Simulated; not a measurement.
# WAu (F-43m): a series of runs

One crystal, WAu, is run at these levels: PBE, LDA; tasks: single point, relaxation of cell and atoms.

Everything below comes from runs of the program. Logs are shortened: lines on timing, memory, paths and dates and some standing lists are left out, and cuts for length are marked.

**1. The crystal as given**

Symmetry: F-43m, No. 216, cubic system. Conventional cell: a = 5.496 Å, b = 5.496 Å, c = 5.496 Å, α = 90.00°, β = 90.00°, γ = 90.00°. W (site symmetry -43m) is surrounded by 4 Au at 2.38 Å. Au (site symmetry -43m) is surrounded by 4 W at 2.38 Å.

The cell was built by a generator and needn't be a form met in nature.

**2. Single point, PBE**

Contents of input.yaml:

```yaml
crystal:
  lattice:
    - [0.0, 2.74797926, 2.74797926]
    - [2.74797926, 0.0, 2.74797926]
    - [2.74797926, 2.74797926, 0.0]
  atoms:
    - { symbol: W, position: [0.0, 0.0, 0.0] }
    - { symbol: Au, position: [0.75, 0.75, 0.75] }
hamiltonian:
  xc: pbe
  pseudopotentials: { kind: paw }
kpoints:
  mp_grid: { grid: [8, 8, 8] }
scf:
  occupations: { method: gaussian, width: 0.011 }
output:
  forces: true
  stress: true
  eigenvalues: true
  write_density: true
  write_potential: true
  elf: true
  volumetric_format: npy
```

Potentials or basis: built-in PAW.

The run is started by

```
$ dft run input.yaml --threads 2 --pin off --max-ram 5632MiB --backend cpu --events-out ev --progress --plain --runs-dir out
```

What it wrote:

```text
Warning: RAYON_NUM_THREADS=2 ignored (pool sized by the plan → 2); use --threads N
Engine: dft, aarch64-unknown-linux-gnu
Pseudopotentials: kind: paw
Pseudopotential: W, paw, valence charge 14, recommended cutoff 420 eV (normal), W.paw
Pseudopotential: Au, paw, valence charge 19, recommended cutoff 420 eV (normal), Au.paw
Functional definition: PBE
  parameter kappa = 0.804
  parameter beta = 0.06672455060314922
  exchange = pbe_x(kappa = kappa, mu = beta*pi^2/3)
  correlation = pbe_c(beta = beta)
Crystal: 2 atoms, lattice volume = 41.502 Å³
Basis set: ecut = 420 eV, 869 PW (Γ), exchange–correlation on 54×54×54 points (8 copies of the dense FFT grid, shifted against one another)
Bands: 21, of which v1, the nominal top of the filled ones, is band 17 counted from 1 (16 counted from 0)
Symmetry: 24 space group operations
Space group: F-43m (ITA 216), of the structure as read, at distance tolerance 3.5e-5 Å
k-points: 29 of 512 (time reversal used)
Non-local potential: W, projectors of the file, l = 0: 3, l = 1: 2, l = 2: 2, l = 3: 1
Non-local potential: Au, projectors of the file, l = 0: 3, l = 1: 2, l = 2: 2, l = 3: 1
PAW form: soft (Blöchl's): semilocal exchange-correlation on the pseudo side does not see the compensation charge
PAW one-centre angular grid: W, 590 points (default); XC on 64 Gauss nodes
PAW one-centre angular grid: Au, 590 points (default); XC on 64 Gauss nodes
Initial density: superposition of atomic densities (neutral atoms: chi_scale 0, normalization atom), corrected by the library's trained network
Initial wavefunctions: pseudopotential atomic-orbital guess
Functional: x = pbe(κ = 0.804, μ = 0.2195149727645171), c = pbe(β = 0.06672455060314922)
SCF iter   1: F=—  HF=-23529.644872 eV  |F-HF|=—  |Δ(HF+E_count)|=         —  Δρ=1.04e-2  dr2=6.63e-2  ethr=1.77e-3  ⟨swp⟩=6.2  Hψ=2743  notcnv=0
preconditioner: auto → none  [insulator: Δε(μ)=0.091 eV  Ē_g=8.031 eV  σ=0.011 eV  W_gap=0.53  n_scr=14 (ndim 8)  ℏωp=23.8 eV  f_vac=0.000  D(μ)=8.11/eV (n_scr^D=168)  ε∞_Penn≈9.8]
SCF iter   2: F=—  HF=-23529.633589 eV  |F-HF|=—  |Δ(HF+E_count)|=   1.13e-2  Δρ=3.82e-3  dr2=7.21e-3  ethr=2.01e-4  ⟨swp⟩=2.0  Hψ=958  notcnv=0  defer=13
SCF iter   3: F=—  HF=-23529.632438 eV  |F-HF|=—  |Δ(HF+E_count)|=   1.15e-3  Δρ=6.74e-4  dr2=1.21e-4  ethr=2.18e-5  ⟨swp⟩=2.0  Hψ=815  notcnv=0  defer=13
SCF iter   4: F=—  HF=-23529.632455 eV  |F-HF|=—  |Δ(HF+E_count)|=   1.77e-5  Δρ=5.67e-5  dr2=6.51e-7  ethr=3.66e-7  ⟨swp⟩=2.0  Hψ=840  notcnv=0  defer=13
SCF iter   5: F=—  HF=-23529.632451 eV  |F-HF|=—  |Δ(HF+E_count)|=   4.41e-6  Δρ=1.71e-5  dr2=5.36e-8  ethr=1.97e-9  ⟨swp⟩=2.0  Hψ=1076  notcnv=0  defer=13
SCF iter   6: F=-23529.632451 eV  HF=-23529.632451 eV  |F-HF|=5.82e-10  |Δ(HF+E_count)|=   1.61e-8  Δρ=3.79e-6  dr2=3.82e-9  ethr=1.62e-10  ⟨swp⟩=7.6  Hψ=3838  notcnv=0
SCF 1 converged in 6 iterations: F = -23529.632451 eV  dr2 = 3.82e-9
SCF converged after 6 iterations
Free energy (F): -23529.632451 eV
Harris-Foulkes:  -23529.632451 eV  (|F-HF|=5.82e-10)
Internal energy: -23529.632183 eV  (E = F + TS)
E sigma→0 (E₀):  -23529.632317 eV
Entropy (-TS):   -0.000268 eV (-0.134 meV/atom)
Fermi energy:    16.394822 eV
--- Per-component energies (eV) ---
  E_band       = -487.055321
  E_kinetic    = 1059.493751
  E_local      = -3366.971285  (includes V_loc(G=0)·N_el)
  E_nonlocal   = 71.446730
  E_hartree    = 1374.341857
  E_xc         = -496.274966
  E_vxc        = -515.894465  (∫ρ·V_xc dr)
  E_paw        = -18267.284549  (= ΣΔE_a)
  E_vpaw       = -483.811426  (= ΣTr[D̂ρ^β])
  E_aug_tail   = 0.001295  (compensation charges beyond the density's cutoff)
  E_ewald      = -3904.385016
  E_smearing   = -0.000268  (= −TS)
  E_closure    = 0.000000  (closes the sum)
  Σ components = -23529.632451   (vs F -23529.632451, Δ=0.00e0)
--- Forces (eV/Å), atoms counted from 1 ---
  atom   1  W     -0.00000000     0.00000000    -0.00000000
  atom   2  Au     0.00000000    -0.00000000     0.00000000
  max |Σ_I F_I| component: 1.30e-16 eV/Å
--- Stress (GPa, compression-positive) ---
       32.693186       0.000000      -0.000000
        0.000000      32.693186       0.000000
       -0.000000       0.000000      32.693186
  P = ⅓ Tr σ = 32.6932 GPa (326.932 kbar)
--- Band table (eV; the first three rows and the last of 29) ---
  k-point 0: bands = ["-91.1674", "-57.5229", "-42.5806", "-42.5806", "-42.5806", "-21.8699", "-21.8699", "-21.8699", "7.9373", "9.7499", "9.7499", "10.0954", "10.0954", "10.0954", "15.5751", "15.5751", "15.5751", "18.5607", "18.5607", "25.6486", "28.1833"]
  k-point 1: bands = ["-91.1674", "-57.5233", "-42.5809", "-42.5809", "-42.5797", "-21.8738", "-21.8689", "-21.8689", "8.2175", "9.6586", "9.6586", "10.0555", "10.2174", "10.2174", "15.2517", "15.6407", "15.6407", "18.4940", "18.4940", "25.8483", "26.3779"]
  k-point 2: bands = ["-91.1674", "-57.5242", "-42.5816", "-42.5816", "-42.5775", "-21.8831", "-21.8665", "-21.8665", "8.9096", "9.6142", "9.6142", "10.0384", "10.3113", "10.3113", "14.6184", "15.8368", "15.8368", "18.3622", "18.3622", "23.1463", "25.7600"]
  k-point 28: bands = ["-91.1674", "-57.5265", "-42.5863", "-42.5851", "-42.5675", "-21.9003", "-21.8692", "-21.8569", "9.1933", "9.2383", "9.8235", "10.4376", "10.5521", "12.1013", "14.6441", "15.1699", "17.6303", "18.5646", "18.9560", "19.1832", "19.5351"]
```

Wall time 1.4 s (2 threads of Arm Neoverse V2, shared host); peak memory 0.32 GiB.

Results:

| Item | Value |
| --- | --- |
| Free energy | -23529.6325 eV |
| Pressure | 32.7 GPa |
| Band gap on the k mesh | none (metal or under the smearing width) |

Levels at points of the mesh, in eV from the Fermi level:
```csv
k point,band 14,band 15,band 16,band 17,band 18,band 19,band 20,band 21
"(0.00, 0.00, 0.00)",-6.30,-0.82,-0.82,-0.82,2.17,2.17,9.25,11.79
"(0.00, 0.00, -0.50)",-5.54,-2.17,-0.18,-0.18,1.86,1.86,2.66,8.88
"(0.00, -0.50, -0.50)",-4.17,-3.16,0.42,1.51,2.03,2.03,3.72,3.77
```

Caveat: the pressure on the cell as given is tens of GPa. Spin-orbit coupling is left out, which matters for the levels of Au, W.

**3. Relaxation of cell and atoms, PBE**

input.yaml, as its differences from that of step 2:

```diff
@@ -14,3 +14,3 @@
 scf:
-  occupations: { method: gaussian, width: 0.011 }
+  occupations: { method: fermi_dirac, width: 0.05 }
 output:
@@ -19,5 +19,5 @@
   eigenvalues: true
-  write_density: true
-  write_potential: true
-  elf: true
-  volumetric_format: npy
+relax:
+  f_tol: 0.01
+  max_steps: 40
+  cell: { stress_tol: 0.05 }
```

Potentials or basis: built-in PAW.

The run is started by

```
$ dft run input.yaml --threads 2 --pin off --max-ram 5632MiB --backend cpu --events-out ev --progress --plain --runs-dir out
```

It took 8.8 s on 2 threads of Arm Neoverse V2, shared host; peak memory 0.34 GiB.

The run converged. Its results:

| Property | Result |
| --- | --- |
| Free energy | -23530.3115 eV |
| Relaxed volume | 24.63 Å³/atom |
| Relaxed cell | a = 4.114 Å, b = 4.114 Å, c = 4.114 Å, α = 60.00°, β = 60.00°, γ = 60.00° |
| Space group after relaxing (to 0.05 Å) | F-43m (No. 216) |
| Energy gained by relaxing | 335.3 meV/atom |
| Ionic steps | 7 |
| Pressure after relaxing | 0.0 GPa |
| Band gap on the k mesh | none (metal or under the smearing width) |

Step by step:
```tsv
step	energy change (eV)	largest force (eV/Å)	volume (Å³)
1	0.0000	0.0000	41.50
2	-0.6523	0.0000	47.87
3	-0.6668	0.0000	48.87
4	-0.6678	0.0000	49.22
5	-0.6706	0.0000	49.22
6	-0.6706	0.0000	49.25
7	-0.6706	0.0000	49.25
```

Final structure:
```xyz
2
Lattice="0.0000 2.9093 2.9093 2.9093 0.0000 2.9093 2.9093 2.9093 0.0000" Properties=species:S:1:pos:R:3 pbc="T T T"
W     0.0000    0.0000    0.0000
Au    4.3640    4.3640    4.3640
```

Levels at points of the mesh, in eV from the Fermi level:
| k point | band 14 | band 15 | band 16 | band 17 | band 18 | band 19 | band 20 | band 21 |
| --- | --- | --- | --- | --- | --- | --- | --- | --- |
| (0.00, 0.00, 0.00) | -5.62 | -0.74 | -0.74 | -0.74 | 1.52 | 1.52 | 8.37 | 11.04 |
| (0.00, 0.00, -0.50) | -4.96 | -1.83 | -0.26 | -0.26 | 1.36 | 1.36 | 1.99 | 7.75 |
| (0.00, -0.50, -0.50) | -3.99 | -2.75 | 0.37 | 1.25 | 1.46 | 1.46 | 2.71 | 3.38 |

Caveat: the volume moved by over 15 %; the plane-wave basis is chosen anew once the cell has moved, so the energies of steps on either side of that aren't comparable. Spin-orbit coupling is left out, which matters for the levels of Au, W.

**4. Relaxation of cell and atoms, LDA**

input.yaml, as its differences from that of step 3:

```diff
@@ -9,3 +9,3 @@
 hamiltonian:
-  xc: pbe
+  xc: lda
   pseudopotentials: { kind: paw }
@@ -19,2 +19,6 @@
   eigenvalues: true
+  write_density: true
+  write_potential: true
+  elf: true
+  volumetric_format: npy
 relax:
```

The run is started by

```
$ dft run input.yaml --threads 2 --pin off --max-ram 5632MiB --backend cpu --events-out ev --progress --plain --runs-dir out
```

Run time: 6.4 s. Hardware: 2 threads of Arm Neoverse V2, shared host; peak memory 0.33 GiB.

The run converged. Its results:

```yaml
Free_energy: -22990.7955 eV
Relaxed_volume: 23.23 Å³/atom
Relaxed_cell: a = 4.035 Å, b = 4.035 Å, c = 4.035 Å, α = 60.00°, β = 60.00°, γ = 60.00°
Space_group_after_relaxing_to_0.05_Å: F-43m (No. 216)
Energy_gained_by_relaxing: 155.2 meV/atom
Ionic_steps: 5
Pressure_after_relaxing: 0.0 GPa
Band_gap_on_the_k_mesh: none (metal or under the smearing width)
```

Step by step:
| step | energy change (eV) | largest force (eV/Å) | volume (Å³) |
| --- | --- | --- | --- |
| 1 | 0.0000 | 0.0000 | 41.50 |
| 2 | -0.2896 | 0.0000 | 47.87 |
| 3 | -0.3083 | 0.0000 | 46.73 |
| 4 | -0.3091 | 0.0000 | 46.46 |
| 5 | -0.3103 | 0.0000 | 46.46 |

Final structure:
```
CELL_PARAMETERS angstrom
0.00000 2.85342 2.85342
2.85342 0.00000 2.85342
2.85342 2.85342 0.00000
ATOMIC_POSITIONS crystal
W 0.00000 0.00000 0.00000
Au 0.75000 0.75000 0.75000
```

Levels at points of the mesh, in eV from the Fermi level:
```csv
k point,band 14,band 15,band 16,band 17,band 18,band 19,band 20,band 21
"(0.00, 0.00, 0.00)",-5.83,-0.79,-0.79,-0.79,1.71,1.71,8.66,11.30
"(0.00, 0.00, -0.50)",-5.18,-1.95,-0.25,-0.25,1.50,1.50,2.17,8.17
"(0.00, -0.50, -0.50)",-4.10,-2.91,0.37,1.33,1.62,1.62,3.00,3.50
```

Caveat: the plane-wave basis is chosen anew once the cell has moved, so the energies of steps on either side of that aren't comparable; the PAW data sets come from PBE, with cores solved anew for the run's functional, which leaves a small shift of forces and pressure.

**5. The runs side by side**

```csv
task,level,cell,smearing,gap on the mesh (eV),pressure (GPa),relaxed volume (Å³/atom)
single point,PBE,as given,gaussian 0.011 eV,none,32.7,-
relaxation of cell and atoms,PBE,relaxed,fermi-dirac 0.05 eV,none,0.0,24.63
relaxation of cell and atoms,LDA,relaxed,fermi-dirac 0.05 eV,none,0.0,23.23
```

Alike in all rows: potentials or basis built-in PAW; no spin polarisation; k mesh 8 × 8 × 8; cutoff (eV) 420.

Caveats: the plane-wave basis is chosen anew once the cell has moved, so the energies of steps on either side of that aren't comparable (some runs); the pressure on the cell as given is tens of GPa (some runs); the volume moved by over 15 % (some runs); the PAW data sets come from PBE, with cores solved anew for the run's functional, which leaves a small shift of forces and pressure (some runs).

Total energies depend on the potentials used, so only differences within one code and one set of settings carry meaning.
